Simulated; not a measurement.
# ThAs2 (UAs2 type): from the first guess to the electronic structure, part 2 of 3

What volume does ThAs2 (UAs2 type) take, and is it a metal or an insulator at this level? The pressure is brought towards zero step by step, and the electronic structure follows.

DFT PBE, scalar-relativistic, plane waves, PAW.

## (4) Stepping to 24.917 Å³/atom, shape and atoms relaxed (PBE, 4×4×4 mesh)

input.yaml reads:

```yaml
crystal:
  lattice:
    - [4.1219130097, 0.0, 0.0]
    - [0.0, 4.1219130097, 0.0]
    - [0.0, 0.0, 8.7994907721]
  atoms:
    - { symbol: Th, position: [0.5, 0.0, 0.2819529011] }
    - { symbol: Th, position: [0.0, 0.5, 0.7180470989] }
    - { symbol: As, position: [0.5, 0.0, 0.6364050641] }
    - { symbol: As, position: [0.0, 0.5, 0.3635949359] }
    - { symbol: As, position: [0.0, 0.0, 0.0] }
    - { symbol: As, position: [0.5, 0.5, 0.0] }
basis:
  ecutwfc: 420
  ecutrho_ratio: 4
kpoints:
  mp_grid: { grid: [4, 4, 4] }
hamiltonian:
  xc: pbe
scf:
  occupations: { method: gaussian, width: 0.05 }
output:
  forces: true
  stress: true
  eigenvalues: true
relax:
  f_tol: 0.04
  max_steps: 40
  cell: { stress_tol: 0.4, fix: [volume] }
```

On the command line:

```
dft run input.yaml --threads 4 --pin off --max-ram 8192MiB --backend cpu --events-out ev --progress --plain --runs-dir out
```

The program printed:

```text
Warning: RAYON_NUM_THREADS=4 ignored (pool sized by the plan → 4); use --threads N
Engine: dft, x86_64-unknown-linux-gnu
Pseudopotentials: kind: paw
Pseudopotential: Th, paw, valence charge 12, recommended cutoff 420 eV (normal), Th.paw
Pseudopotential: As, paw, valence charge 15, recommended cutoff 420 eV (normal), As.paw
Functional definition: PBE
  parameter kappa = 0.804
  parameter beta = 0.06672455060314922
  exchange = pbe_x(kappa = kappa, mu = beta*pi^2/3)
  correlation = pbe_c(beta = beta)
Crystal: 6 atoms, lattice volume = 149.505 Å³
Basis set: ecut = 420 eV, 2917 PW (Γ), exchange–correlation on 60×60×120 points (8 copies of the dense FFT grid, shifted against one another)
Bands: 51, of which v1, the nominal top of the filled ones, is band 42 counted from 1 (41 counted from 0)
Symmetry: 16 space group operations
Space group: P4/nmm (ITA 129), of the structure as read, at distance tolerance 5.3e-5 Å
k-points: 18 of 64
Non-local potential: Th, projectors of the file, l = 0: 3, l = 1: 2, l = 2: 2, l = 3: 3
Non-local potential: As, projectors of the file, l = 0: 2, l = 1: 2, l = 2: 3, l = 3: 1
PAW form: soft (Blöchl's): semilocal exchange-correlation on the pseudo side does not see the compensation charge
PAW one-centre angular grid: Th, 590 points (default); XC on 64 Gauss nodes
PAW one-centre angular grid: As, 590 points (default); XC on 64 Gauss nodes
Initial density: superposition of atomic densities (neutral atoms: chi_scale 0, normalization atom), corrected by the library's trained network
Initial wavefunctions: pseudopotential atomic-orbital guess
Functional: x = pbe(κ = 0.804, μ = 0.2195149727645171), c = pbe(β = 0.06672455060314922)
SCF iter   1: F=—  HF=-45898.149211 eV  |F-HF|=—  |Δ(HF+E_count)|=         —  Δρ=5.55e-3  dr2=3.19e-2  ethr=1.77e-3  ⟨swp⟩=5.8  Hψ=3232  notcnv=0  defer=1
preconditioner: auto → Resta (q_TF=auto, 2.478 Å⁻¹)  ε∞=4.6  [insulator: Δε(μ)=0.056 eV  Ē_g=10.177 eV  σ=0.050 eV  W_gap=0.57  n_scr=38 (ndim 8)  ℏωp=19.2 eV  f_vac=0.000  D(μ)=3.67/eV (n_scr^D=24)  ε∞_Penn≈4.6]
SCF iter   2: F=—  HF=-45898.153360 eV  |F-HF|=—  |Δ(HF+E_count)|=   4.15e-3  Δρ=3.02e-3  dr2=5.26e-3  ethr=3.79e-5  ⟨swp⟩=2.8  Hψ=1373  notcnv=0  defer=51
preconditioner: auto → Kerker (q_TF=auto, 2.478 Å⁻¹)  [metal: Δε(μ)=0.047 eV  Ē_g=10.202 eV  σ=0.050 eV  W_gap=0.49  n_scr=38 (ndim 8)  ℏωp=19.2 eV  f_vac=0.000  D(μ)=3.69/eV (n_scr^D=24)]
SCF iter   3: F=—  HF=-45898.158211 eV  |F-HF|=—  |Δ(HF+E_count)|=   4.85e-3  Δρ=8.90e-4  dr2=8.45e-4  ethr=6.26e-6  ⟨swp⟩=2.0  Hψ=1216  notcnv=0  defer=51
SCF iter   4: F=—  HF=-45898.158738 eV  |F-HF|=—  |Δ(HF+E_count)|=   5.26e-4  Δρ=2.48e-4  dr2=2.53e-4  ethr=1.01e-6  ⟨swp⟩=2.0  Hψ=1591  notcnv=0  defer=51
SCF iter   5: F=—  HF=-45898.158615 eV  |F-HF|=—  |Δ(HF+E_count)|=   1.23e-4  Δρ=8.45e-5  dr2=3.15e-5  ethr=3.02e-7  ⟨swp⟩=2.0  Hψ=1591  notcnv=0  defer=51
SCF iter   6: F=—  HF=-45898.158644 eV  |F-HF|=—  |Δ(HF+E_count)|=   2.94e-5  Δρ=2.44e-5  dr2=1.39e-6  ethr=3.74e-8  ⟨swp⟩=2.0  Hψ=1426  notcnv=0  defer=51
SCF iter   7: F=—  HF=-45898.158644 eV  |F-HF|=—  |Δ(HF+E_count)|=   4.05e-8  Δρ=7.49e-6  dr2=1.50e-7  ethr=1.66e-9  ⟨swp⟩=2.0  Hψ=1411  notcnv=0  defer=51
SCF iter   8: F=-45898.158644 eV  HF=-45898.158644 eV  |F-HF|=9.09e-8  |Δ(HF+E_count)|=   4.50e-9  Δρ=3.67e-6  dr2=2.68e-8  ethr=1.19e-10  ⟨swp⟩=10.9  Hψ=4097  notcnv=0
SCF 1 converged in 8 iterations: F = -45898.158644 eV  dr2 = 2.68e-8
relax step   1: F+E_penalty+E_count = -45898.15864403 eV  Δ(F+E_penalty+E_count) = +0.000e0 eV  max|allowed force component| = 1.609e-2 eV/Å  Δτ_max = 0.0000 Å  P = -2.399 GPa  Ω = 149.505 Å³  fix = [volume]  reactions: volume -2.399 GPa  (8 SCF iters, dr2 threshold 1.00e-7 eV, accepted)
Initial density: handed on by an earlier stage of this run
Initial wavefunctions: pseudopotential atomic-orbital guess (no wavefunctions were taken with the density)
iter 1 solved again at ethr=6.73e-8 eV; its pass at ethr=3.10e-3 eV (dr2=5.65e-5 eV) is discarded
SCF iter   1: F=—  HF=-45898.158617 eV  |F-HF|=—  |Δ(HF+E_count)|=         —  Δρ=3.81e-6  dr2=2.85e-8  ethr=6.73e-8  ⟨swp⟩=3.8  Hψ=6001  notcnv=0
preconditioner: auto → Resta (q_TF=auto, 2.478 Å⁻¹)  ε∞=4.5  [insulator: Δε(μ)=0.051 eV  Ē_g=10.209 eV  σ=0.050 eV  W_gap=0.52  n_scr=38 (ndim 8)  ℏωp=19.2 eV  f_vac=0.000  D(μ)=3.88/eV (n_scr^D=30)  ε∞_Penn≈4.5]
SCF iter   2: F=—  HF=-45898.158644 eV  |F-HF|=—  |Δ(HF+E_count)|=   2.75e-5  Δρ=2.01e-6  dr2=8.43e-9  ethr=3.39e-11  ⟨swp⟩=3.0  Hψ=1884  notcnv=0
SCF iter   3: F=-45898.158644 eV  HF=-45898.158644 eV  |F-HF|=1.07e-9  |Δ(HF+E_count)|=  9.02e-10  Δρ=1.31e-6  dr2=3.42e-9  ethr=4.57e-12  ⟨swp⟩=7.3  Hψ=3448  notcnv=0
SCF 2 converged in 3 iterations: F = -45898.158644 eV  dr2 = 3.42e-9
relax step   2: F+E_penalty+E_count = -45898.15864408 eV  Δ(F+E_penalty+E_count) = -5.331e-8 eV  max|allowed force component| = 1.607e-2 eV/Å  Δτ_max = 0.0000 Å  P = -2.399 GPa  Ω = 149.505 Å³  fix = [volume]  reactions: volume -2.399 GPa  stress off target by 3.30e-1 GPa on what of the cell is left free  SCF on the basis re-selected at this cell (its energy is not comparable with the rows above)  (3 SCF iters)
basis re-selected at this cell: Δ(F+E_penalty+E_count) = -5.331e-8 eV, ΔP = -0.000 GPa vs the last step (what re-selecting the basis moved, of the pressure what is left beyond the Pulay correction that the steps carried, after the strain that the cell walked since its last selection, with what the two solves' SCF thresholds leave and, on support functions, any second-order correction that the steps lacked; it is no measure of the basis error at this ecutwfc). This SCF's stress stands 3.30e-1 GPa from its target on what of the cell is left free (relax.cell.stress_tol is 4.00e-1 GPa) and its largest allowed force component is 1.61e-2 eV/Å (relax.f_tol is 4.00e-2 eV/Å): within both
SCF converged after 3 iterations
Free energy (F): -45898.158644 eV
Harris-Foulkes:  -45898.158644 eV  (|F-HF|=1.07e-9)
Internal energy: -45898.153795 eV  (E = F + TS)
E sigma→0 (E₀):  -45898.156220 eV
Entropy (-TS):   -0.004849 eV (-0.808 meV/atom)
Fermi energy:    12.261827 eV
--- Per-component energies (eV) ---
  E_band       = -850.167373
  E_kinetic    = 860.610078
  E_local      = -7611.066665  (includes V_loc(G=0)·N_el)
  E_nonlocal   = -2365.377391
  E_hartree    = 4051.211483
  E_xc         = -1094.632995
  E_vxc        = -672.191690  (∫ρ·V_xc dr)
  E_paw        = -31437.823125  (= ΣΔE_a)
  E_vpaw       = 835.434392  (= ΣTr[D̂ρ^β])
  E_aug_tail   = 0.000033  (compensation charges beyond the density's cutoff)
  E_ewald      = -8301.075213
  E_smearing   = -0.004849  (= −TS)
  E_closure    = 0.000000  (closes the sum)
  Σ components = -45898.158644   (vs F -45898.158644, Δ=0.00e0)
--- Forces (eV/Å), atoms counted from 1 ---
  atom   1  Th     0.00000000     0.00000000    -0.01031950
  atom   2  Th     0.00000000     0.00000000     0.01031950
  atom   3  As     0.00000000     0.00000000    -0.01607213
  atom   4  As     0.00000000     0.00000000     0.01607213
  atom   5  As     0.00000000     0.00000000     0.00000000
  atom   6  As     0.00000000     0.00000000     0.00000000
  max |Σ_I F_I| component: 0.00e0 eV/Å
--- Stress (GPa, compression-positive) ---
       -2.233375       0.000000       0.000000
        0.000000      -2.233375       0.000000
        0.000000       0.000000      -2.729114
  P = ⅓ Tr σ = -2.3986 GPa (-23.986 kbar)
--- Band table (eV; the first three rows and the last of 18) ---
  k-point 0: bands = ["-26.9547", "-26.9516", "-23.3352", "-23.3155", "-23.2886", "-23.2665", "-23.1966", "-23.1966", "-23.1840", "-23.1840", "-23.1625", "-23.1376", "-22.0627", "-22.0626", "-22.0469", "-22.0469", "-22.0452", "-22.0452", "-22.0256", "-22.0244", "-22.0112", "-22.0105", "-5.2481", "-4.9365", "-4.7860", "-4.7860", "-4.7514", "-4.7514", "-0.0728", "2.2298", "2.4244", "4.4612", "8.5408", "9.0663", "9.0663", "9.4899", "10.6931", "11.1842", "11.1842", "11.9818", "12.0860", "12.0860", "12.8767", "13.8720", "14.3551", "14.3551", "14.4363", "14.5216", "14.5263", "14.5263", "14.6820"]
[... 3 lines left out ...]
--- Relaxed structure (1 steps of the walk, 1 accepted, 1 SCFs on fresh bases) ---
  F+E_penalty+E_count = -45898.15864408 eV   max|allowed force component| = 1.607e-2 eV/Å   (the final SCF, on the basis selected at the relaxed cell)
  cell:  # Å, volume = 149.5048 Å³
    - [4.1219130097, 0.0, 0.0]
    - [0.0, 4.1219130097, 0.0]
    - [0.0, 0.0, 8.7994907721]
  atoms:
    - { symbol: Th, position: [0.49999999999999994, 0.0, 0.2819529011] }
    - { symbol: Th, position: [0.0, 0.49999999999999994, 0.7180470989] }
    - { symbol: As, position: [0.49999999999999994, 0.0, 0.6364050641] }
    - { symbol: As, position: [0.0, 0.49999999999999994, 0.3635949359] }
    - { symbol: As, position: [0.0, 0.0, 0.0] }
    - { symbol: As, position: [0.49999999999999994, 0.49999999999999994, 0.0] }
```

Wall time 3.6 s (4 threads of Intel Xeon Platinum 8488C (Sapphire Rapids), shared host); peak memory 0.67 GiB.

Relaxation path:

```csv
step,energy from step 1 (meV/atom),largest force component (eV/Å),pressure (GPa),volume (Å³/atom)
1,0.0,0.016,-2.40,24.917
2,0.0,0.016,-2.40,24.917
```

Step 1 is the start. Step 2 repeats the geometry before it on a plane-wave basis chosen anew for the final cell, which leaves the energy as it was.

This gives: volume 24.917 Å³/atom, pressure -2.40 GPa, metallic.

## (5) Volume 24.243 Å³/atom, shape and atoms relaxed (PBE, 4×4×4 mesh)

Edit input.yaml of step 4 so:

```diff
@@ -2,5 +2,5 @@
   lattice:
-    - [4.1219130097, 0.0, 0.0]
-    - [0.0, 4.1219130097, 0.0]
-    - [0.0, 0.0, 8.7994907721]
+    - [4.0843538212, 0.0, 0.0]
+    - [0.0, 4.0843538212, 0.0]
+    - [0.0, 0.0, 8.7193091351]
   atoms:
@@ -26,4 +26,4 @@
 relax:
-  f_tol: 0.04
+  f_tol: 0.01
   max_steps: 40
-  cell: { stress_tol: 0.4, fix: [volume] }
+  cell: { stress_tol: 0.1, fix: [volume] }
```

On the command line:

```
dft run input.yaml --threads 4 --pin off --max-ram 8192MiB --backend cpu --events-out ev --progress --plain --runs-dir out
```

The program printed (excerpt; [...] marks lines left out):

```text
Warning: RAYON_NUM_THREADS=4 ignored (pool sized by the plan → 4); use --threads N
[...]
[... 4 set-up lines as earlier in the session ...]
[...]
Crystal: 6 atoms, lattice volume = 145.455 Å³
[...]
    - [2.1154309157199273e-33, 1.5965516345056054e-33, 8.647060805620768]
  atoms:
    - { symbol: Th, position: [0.5, 6.139823804533781e-37, 0.28235912724687845] }
    - { symbol: Th, position: [-2.2496314419811657e-34, 0.5, 0.7176408727531215] }
    - { symbol: As, position: [0.5, -2.3699719885500293e-35, 0.6373022685828309] }
    - { symbol: As, position: [6.297003293929812e-34, 0.5, 0.36269773141716893] }
    - { symbol: As, position: [-5.727227644869081e-34, 2.345412693331892e-35, 5.374771623220497e-34] }
    - { symbol: As, position: [0.5, 0.5, -5.669279657369567e-34] }
```

Run time: 8.4 s. Hardware: 4 threads of Intel Xeon Platinum 8488C (Sapphire Rapids), shared host; peak memory 0.67 GiB.

How the relaxation went:

```csv
step,energy from step 1 (meV/atom),largest force component (eV/Å),pressure (GPa),volume (Å³/atom)
1,0.0,0.037,0.02,24.243
2,-0.4,0.069,-0.24,24.243
3,-0.6,0.008,-0.18,24.243
4,-0.6,0.008,-0.18,24.243
```

Step 1 is the start. Step 4 repeats the geometry before it on a plane-wave basis chosen anew for the final cell, which leaves the energy as it was.

In short: volume 24.243 Å³/atom, pressure -0.18 GPa, a metal on this mesh.

## (6) The same volume on a finer mesh, shape and atoms relaxed

input.yaml reads:

```yaml
crystal:
  lattice:
    - [4.1013812208, 0.0, 0.0]
    - [0.0, 4.1013812208, 0.0]
    - [0.0, 0.0, 8.6470608056]
  atoms:
    - { symbol: Th, position: [0.5, 0.0, 0.2823591272] }
    - { symbol: Th, position: [0.0, 0.5, 0.7176408728] }
    - { symbol: As, position: [0.5, 0.0, 0.6373022686] }
    - { symbol: As, position: [0.0, 0.5, 0.3626977314] }
    - { symbol: As, position: [0.0, 0.0, 0.0] }
    - { symbol: As, position: [0.5, 0.5, 0.0] }
basis:
  ecutwfc: 420
  ecutrho_ratio: 4
kpoints:
  mp_grid: { grid: [8, 8, 4] }
hamiltonian:
  xc: pbe
scf:
  occupations: { method: gaussian, width: 0.05 }
output:
  forces: true
  stress: true
  eigenvalues: true
relax:
  f_tol: 0.01
  max_steps: 40
  cell: { stress_tol: 0.1, fix: [volume] }
```

On the command line:

```
dft run input.yaml --threads 4 --pin off --max-ram 8192MiB --backend cpu --events-out ev --progress --plain --runs-dir out
```

The program printed (excerpt; [...] marks lines left out):

```text
Warning: RAYON_NUM_THREADS=4 ignored (pool sized by the plan → 4); use --threads N
[...]
[... 4 set-up lines as earlier in the session ...]
[...]
Crystal: 6 atoms, lattice volume = 145.455 Å³
[...]
    - [0.0, 0.0, 8.530517294649524]
  atoms:
    - { symbol: Th, position: [0.5, -1.964229654336796e-36, 0.28087981555471203] }
    - { symbol: Th, position: [7.490058604085885e-37, 0.5, 0.719120184445288] }
    - { symbol: As, position: [0.5, 2.4380905047993728e-36, 0.6394140327965071] }
    - { symbol: As, position: [-1.2412097115342244e-35, 0.5, 0.3605859672034929] }
    - { symbol: As, position: [1.679913144059252e-35, -1.952765278922379e-36, -2.22726541154882e-35] }
    - { symbol: As, position: [0.5, 0.5, -6.681796234646461e-35] }
```

Run time: 23 s. Hardware: 4 threads of Intel Xeon Platinum 8488C (Sapphire Rapids), shared host; peak memory 0.76 GiB.

How the relaxation went:

```csv
step,energy from step 1 (meV/atom),largest force component (eV/Å),pressure (GPa),volume (Å³/atom)
1,0.0,0.149,0.18,24.243
2,-0.7,0.255,-0.15,24.243
3,-2.2,0.015,-0.10,24.243
4,-2.2,0.001,-0.11,24.243
5,-2.2,0.001,-0.11,24.243
```

Step 1 is the start. Step 5 repeats the geometry before it on a plane-wave basis chosen anew for the final cell, which leaves the energy as it was.

Read off: volume 24.243 Å³/atom, pressure -0.11 GPa, no gap.

## (7) Next volume: 24.146 Å³/atom, shape and atoms relaxed

input.yaml reads:

```yaml
crystal:
  lattice:
    - [4.12378952, 0.0, 0.0]
    - [0.0, 4.12378952, 0.0]
    - [0.0, 0.0, 8.5191280724]
  atoms:
    - { symbol: Th, position: [0.5, 0.0, 0.2808798156] }
    - { symbol: Th, position: [0.0, 0.5, 0.7191201844] }
    - { symbol: As, position: [0.5, 0.0, 0.6394140328] }
    - { symbol: As, position: [0.0, 0.5, 0.3605859672] }
    - { symbol: As, position: [0.0, 0.0, 0.0] }
    - { symbol: As, position: [0.5, 0.5, 0.0] }
basis:
  ecutwfc: 420
  ecutrho_ratio: 4
kpoints:
  mp_grid: { grid: [8, 8, 4] }
hamiltonian:
  xc: pbe
scf:
  occupations: { method: gaussian, width: 0.05 }
output:
  forces: true
  stress: true
  eigenvalues: true
relax:
  f_tol: 0.01
  max_steps: 40
  cell: { stress_tol: 0.1, fix: [volume] }
```

On the command line:

```
dft run input.yaml --threads 4 --pin off --max-ram 8192MiB --backend cpu --events-out ev --progress --plain --runs-dir out
```

The program printed (excerpt; [...] marks lines left out):

```text
Warning: RAYON_NUM_THREADS=4 ignored (pool sized by the plan → 4); use --threads N
[...]
[... 4 set-up lines as earlier in the session ...]
[...]
Crystal: 6 atoms, lattice volume = 144.873 Å³
[...]
  cell:  # Å, volume = 144.8732 Å³
    - [4.12378952, 0.0, 0.0]
    - [0.0, 4.12378952, 0.0]
    - [0.0, 0.0, 8.5191280724]
  atoms:
    - { symbol: Th, position: [0.49999999999999994, 0.0, 0.2808798156] }
    - { symbol: Th, position: [0.0, 0.49999999999999994, 0.7191201843999999] }
    - { symbol: As, position: [0.49999999999999994, 0.0, 0.6394140327999999] }
    - { symbol: As, position: [0.0, 0.49999999999999994, 0.36058596719999997] }
    - { symbol: As, position: [0.0, 0.0, 0.0] }
    - { symbol: As, position: [0.49999999999999994, 0.49999999999999994, 0.0] }
```

It took 7.9 s on 4 threads of Intel Xeon Platinum 8488C (Sapphire Rapids), shared host; peak memory 0.75 GiB.

Relaxation path:

```csv
step,energy from step 1 (meV/atom),largest force component (eV/Å),pressure (GPa),volume (Å³/atom)
1,0.0,0.001,0.27,24.146
2,0.0,0.002,0.27,24.146
```

Step 1 is the start. Step 2 repeats the geometry before it on a plane-wave basis chosen anew for the final cell, which leaves the energy as it was.

Result: volume 24.146 Å³/atom, pressure 0.27 GPa, no gap.

## (8) Next volume: 24.214 Å³/atom, shape and atoms relaxed

Edit input.yaml of step 7 so:

```diff
@@ -2,5 +2,5 @@
   lattice:
-    - [4.12378952, 0.0, 0.0]
-    - [0.0, 4.12378952, 0.0]
-    - [0.0, 0.0, 8.5191280724]
+    - [4.12770442, 0.0, 0.0]
+    - [0.0, 4.12770442, 0.0]
+    - [0.0, 0.0, 8.5272156662]
   atoms:
```

On the command line:

```
dft run input.yaml --threads 4 --pin off --max-ram 8192MiB --backend cpu --events-out ev --progress --plain --runs-dir out
```

The program printed (excerpt; [...] marks lines left out):

```text
Warning: RAYON_NUM_THREADS=4 ignored (pool sized by the plan → 4); use --threads N
[...]
[... 4 set-up lines as earlier in the session ...]
[...]
Crystal: 6 atoms, lattice volume = 145.286 Å³
[...]
  cell:  # Å, volume = 145.2862 Å³
    - [4.12770442, 0.0, 0.0]
    - [0.0, 4.12770442, 0.0]
    - [0.0, 0.0, 8.5272156662]
  atoms:
    - { symbol: Th, position: [0.5, 0.0, 0.2808798156000001] }
    - { symbol: Th, position: [0.0, 0.5, 0.7191201844000001] }
    - { symbol: As, position: [0.5, 0.0, 0.6394140328] }
    - { symbol: As, position: [0.0, 0.5, 0.3605859672] }
    - { symbol: As, position: [0.0, 0.0, 0.0] }
    - { symbol: As, position: [0.5, 0.5, 0.0] }
```

Wall time 7.9 s (4 threads of Intel Xeon Platinum 8488C (Sapphire Rapids), shared host); peak memory 0.75 GiB.

Step by step:

```csv
step,energy from step 1 (meV/atom),largest force component (eV/Å),pressure (GPa),volume (Å³/atom)
1,0.0,0.001,0.00,24.214
2,0.0,0.001,0.00,24.214
```

Step 1 is the start. Step 2 repeats the geometry before it on a plane-wave basis chosen anew for the final cell, which leaves the energy as it was.

Read off: volume 24.214 Å³/atom, pressure 0.00 GPa, no gap.

## (9) The way to zero pressure

```csv
step,level,mesh,relaxed,volume (Å³/atom),pressure (GPa)
2,PBE,4×4×4,nothing,25.769,6.25
3,PBE,4×4×4,"shape, atoms",25.769,-4.96
4,PBE,4×4×4,"shape, atoms",24.917,-2.40
5,PBE,4×4×4,"shape, atoms",24.243,-0.18
6,PBE,8×8×4,"shape, atoms",24.243,-0.11
7,PBE,8×8×4,"shape, atoms",24.146,0.27
8,PBE,8×8×4,"shape, atoms",24.214,0.00
```

How the cell compares, before and after:

| cell as typed | before | after | change |
| --- | --- | --- | --- |
| a (Å) | 4.443 | 4.128 | -7.1 % |
| b (Å) | 4.443 | 4.128 | -7.1 % |
| c (Å) | 7.833 | 8.527 | +8.9 % |
| volume (Å³/atom) | 25.769 | 24.214 | -6.0 % |
| shortest distance (Å) | 2.745 | 2.919 | +6.3 % |
| space group | P4/nmm | P4/nmm | same |

(Continued in part 3 of 3.)
